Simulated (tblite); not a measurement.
# InBH4Te (SMILES [InH2][BH][TeH]): IPEA1-xTB

What is the vertical singlet–triplet gap of InBH4Te at IPEA1-xTB? The job is set up through a Python script.

The calculation is run with tblite 0.8.0.

17 further runs of the same task are left out: 17 set aside as unsound or not needed.

### Step 1. The structure to begin with

InBH4Te: 7 atoms, total charge 0, spin state singlet. As SMILES, `[InH2][BH][TeH]`. Geometry: a GFN2-xTB relaxation, a rough one for these elements and not checked as a minimum. This is one conformer, not always the lowest.

Bond lengths: In1–B2 2.262 Å, B2–Te3 2.078 Å, In1–H4 1.756 Å, In1–H5 1.757 Å, B2–H6 1.172 Å, Te3–H7 1.647 Å. Angles: In1–B2–Te3 121.7°, In1–B2–H6 122.3°, Te3–B2–H6 115.9°, B2–In1–H4 125.9°, B2–In1–H5 126.4°, B2–Te3–H7 97.1°, H4–In1–H5 107.6°.

### Step 2. Energy and gradient at IPEA1-xTB

geom.xyz

```xyz
7

In    -1.045030     0.262460    -0.767980
B      0.121390     0.077450     1.161180
Te     2.097560    -0.565290     1.186520
H     -1.829940    -1.051960    -1.627590
H     -1.259900     1.723920    -1.718810
H     -0.346250     0.337260     2.203910
H      2.262170    -0.783840    -0.437240
```

run.py

```python
"""IPEA1-xTB energy and gradient"""
import json
import numpy as np
from tblite.interface import Calculator
from tblite.interface import symbols_to_numbers

symbols = list(map(str, np.loadtxt("geom.xyz", skiprows=2, usecols=0, dtype=str, ndmin=1)))
numbers = np.array(symbols_to_numbers(symbols))
positions = np.loadtxt("geom.xyz", skiprows=2, usecols=(1, 2, 3), ndmin=2) / 0.52917721

tb = Calculator("IPEA1-xTB", numbers, positions, charge=0, uhf=0)
tb.set("verbosity", 0)
tb.set("accuracy", 0.1)
tb.add("spin-polarization", 1.0)
res = tb.singlepoint()

print(f"Energy: {res.get('energy') * 2625.4996:.8f} kJ/mol")
eps = np.atleast_2d(res.get("orbital-energies")) * 27.211386
occ = np.atleast_2d(res.get("orbital-occupations"))
filled = occ.sum(axis=0) if eps.shape[0] == 1 else occ[0]
homo = np.nonzero(filled > 0.5)[0].max()
print("  MO   occupation   energy/eV")
for i in range(max(0, homo - 4), min(eps.shape[1], homo + 5)):
    print(f"{i + 1:4d} {filled[i]:10.4f} {eps[0, i]:12.4f}")
mu = res.get("dipole") * 2.541746
print(f"Dipole moment: {np.linalg.norm(mu):.4f} D, components " + " ".join(f"{c:.4f}" for c in mu))
q = res.get("charges")
g = res.get("gradient")
print("atom     charge      dE/dx        dE/dy        dE/dz   (Eh/bohr)")
for i, s in enumerate(symbols):
    print(f"{s:<2}{i + 1:<3} {q[i]:9.4f} {g[i, 0]:12.7f} {g[i, 1]:12.7f} {g[i, 2]:12.7f}")
print(f"gradient norm {np.linalg.norm(g):.6f} Eh/bohr")
out = {k: np.asarray(res.get(k)).tolist() for k in ("energy", "gradient", "charges", "dipole", "orbital-energies", "orbital-occupations")}
out.update(symbols=symbols, positions=(positions * 0.529177210903).tolist())
json.dump(out, open("results.json", "w"))
```

Launch:

```
python run.py
```

The log of the run:

```text
Energy: -23519.27230369 kJ/mol
  MO   occupation   energy/eV
   4     1.0000     -14.4504
   5     1.0000     -13.5791
   6     1.0000     -12.4582
   7     1.0000     -12.1692
   8     1.0000     -11.4872
   9     0.0000      -8.2518
  10     0.0000      -7.2951
  11     0.0000      -5.6958
  12     0.0000      -5.4335
Dipole moment: 4.0089 D, components 3.4417 -0.9270 1.8349
atom     charge      dE/dx        dE/dy        dE/dz   (Eh/bohr)
In1      0.1171    0.0052375   -0.0004218    0.0123363
B 2     -0.1192    0.0159930   -0.0041088    0.0075089
Te3      0.1550   -0.0173742    0.0072093    0.0170257
H 4     -0.1095   -0.0019926   -0.0023833   -0.0006100
H 5     -0.1096   -0.0007270    0.0030036   -0.0009515
H 6     -0.0021   -0.0011350   -0.0018087   -0.0190746
H 7      0.0683   -0.0000017   -0.0014903   -0.0162349
gradient norm 0.042511 Eh/bohr
```

Run time: 0.2 s. Hardware: 1 thread of Intel Xeon at 2.70GHz, shared host.

### Step 3. The triplet, same level

xtb_job.py

```python
# IPEA1-xTB energy and gradient
import json
import numpy as np
from tblite.interface import Calculator

symbols = ["In", "B", "Te", "H", "H", "H", "H"]
numbers = np.array([49, 5, 52, 1, 1, 1, 1])
positions = np.array([  # bohr
    [-1.974820, 0.495978, -1.451272],
    [0.229394, 0.146359, 2.194312],
    [3.963814, -1.068243, 2.242198],
    [-3.458085, -1.987916, -3.075699],
    [-2.380866, 3.257737, -3.248080],
    [-0.654318, 0.637329, 4.164786],
    [4.274882, -1.481243, -0.826264],
])

calculator = Calculator("IPEA1-xTB", numbers, positions, charge=0, uhf=2)
calculator.set("accuracy", 0.1)
calculator.add("spin-polarization", 1.0)
wfn = calculator.singlepoint()

print(f"total energy: {wfn.get('energy'):.8f} Eh")
eps = np.atleast_2d(wfn.get("orbital-energies")) * 27.211386
occ = np.atleast_2d(wfn.get("orbital-occupations"))
filled = occ.sum(axis=0) if eps.shape[0] == 1 else occ[0]
homo = np.nonzero(filled > 0.5)[0].max()
print(f"HOMO {eps[0, homo]:.4f} eV")
if homo + 1 < eps.shape[1]:
    print(f"LUMO {eps[0, homo + 1]:.4f} eV, gap {eps[0, homo + 1] - eps[0, homo]:.4f} eV")
mu = wfn.get("dipole") * 2.541746
print(f"dipole: {np.linalg.norm(mu):.4f} D, components " + " ".join(f"{c:.4f}" for c in mu))
q = wfn.get("charges")
g = wfn.get("gradient")
print("atom     charge      dE/dx        dE/dy        dE/dz   (Eh/bohr)")
for i, s in enumerate(symbols):
    print(f"{s:<2}{i + 1:<3} {q[i]:9.4f} {g[i, 0]:12.7f} {g[i, 1]:12.7f} {g[i, 2]:12.7f}")
print(f"gradient norm {np.linalg.norm(g):.6f} Eh/bohr")
out = {k: np.asarray(wfn.get(k)).tolist() for k in ("energy", "gradient", "charges", "dipole", "orbital-energies", "orbital-occupations")}
out.update(symbols=symbols, positions=(positions * 0.529177210903).tolist())
json.dump(out, open("results.json", "w"))
```

Launch:

```
python xtb_job.py
```

The log of the run:

```text
------------------------------------------------------------
  cycle        total energy    energy error   density error
------------------------------------------------------------
      1     -8.837940091457  -8.9213433E+00   3.3759599E-01
      2     -8.843984466968  -6.0443755E-03   1.9988941E-01
      3     -8.844413141082  -4.2867411E-04   1.6625479E-02
      4     -8.844724487427  -3.1134635E-04   8.3632390E-03
      5     -8.844777433369  -5.2945941E-05   4.4911553E-03
      6     -8.844781237293  -3.8039241E-06   8.5583884E-04
      7     -8.844783221636  -1.9843437E-06   2.0623998E-04
      8     -8.844783308678  -8.7042007E-08   1.3600268E-04
      9     -8.844783325209  -1.6530443E-08   2.8134574E-05
     10     -8.844783326257  -1.0481873E-09   7.3172394E-06
     11     -8.844783326288  -3.0885516E-11   1.5793356E-06
------------------------------------------------------------

 total:                                   0.012 sec
total energy: -8.84478333 Eh
HOMO -8.1098 eV
LUMO -7.2282 eV, gap 0.8816 eV
dipole: 1.5692 D, components 1.1500 -0.4064 -0.9873
atom     charge      dE/dx        dE/dy        dE/dz   (Eh/bohr)
In1      0.1294    0.0031237    0.0004447    0.0127471
B 2     -0.1870    0.0335885   -0.0131822   -0.0068117
Te3      0.0842   -0.0389522    0.0168504    0.0323868
H 4     -0.0596   -0.0039270    0.0003080   -0.0051992
H 5     -0.0556   -0.0033344    0.0013688   -0.0061281
H 6      0.0114    0.0140129   -0.0054406   -0.0097420
H 7      0.0772   -0.0045115   -0.0003491   -0.0172529
gradient norm 0.071435 Eh/bohr
```

Run time: 0.37 s. Hardware: 1 thread of Intel Xeon at 2.70GHz, shared host.

### Step 4. Results

Level: IPEA1-xTB.

```
                                        quantity        value
                           singlet: total energy  -8.95802 Eh
                          singlet: dipole moment       4.01 D
                            singlet: HOMO energy    -11.49 eV
                            singlet: LUMO energy     -8.25 eV
                          singlet: HOMO–LUMO gap      3.24 eV
               singlet: largest force on an atom   1.305 eV/Å
                           triplet: total energy  -8.84478 Eh
                          triplet: dipole moment       1.57 D
  triplet: HOMO energy (as the program lists it)     -8.11 eV
  triplet: LUMO energy (as the program lists it)     -7.23 eV
               triplet: largest force on an atom   2.745 eV/Å
vertical energy of the triplet above the singlet     3.081 eV
```

**Reading.** At this shape the triplet lies 3.08 eV (297 kJ/mol) above the singlet. The largest force (singlet) is 1.30 eV/Å: the shape isn't a stationary point for this species at this level. Mulliken charges (singlet) run from -0.12 on B2 to +0.16 on Te3.
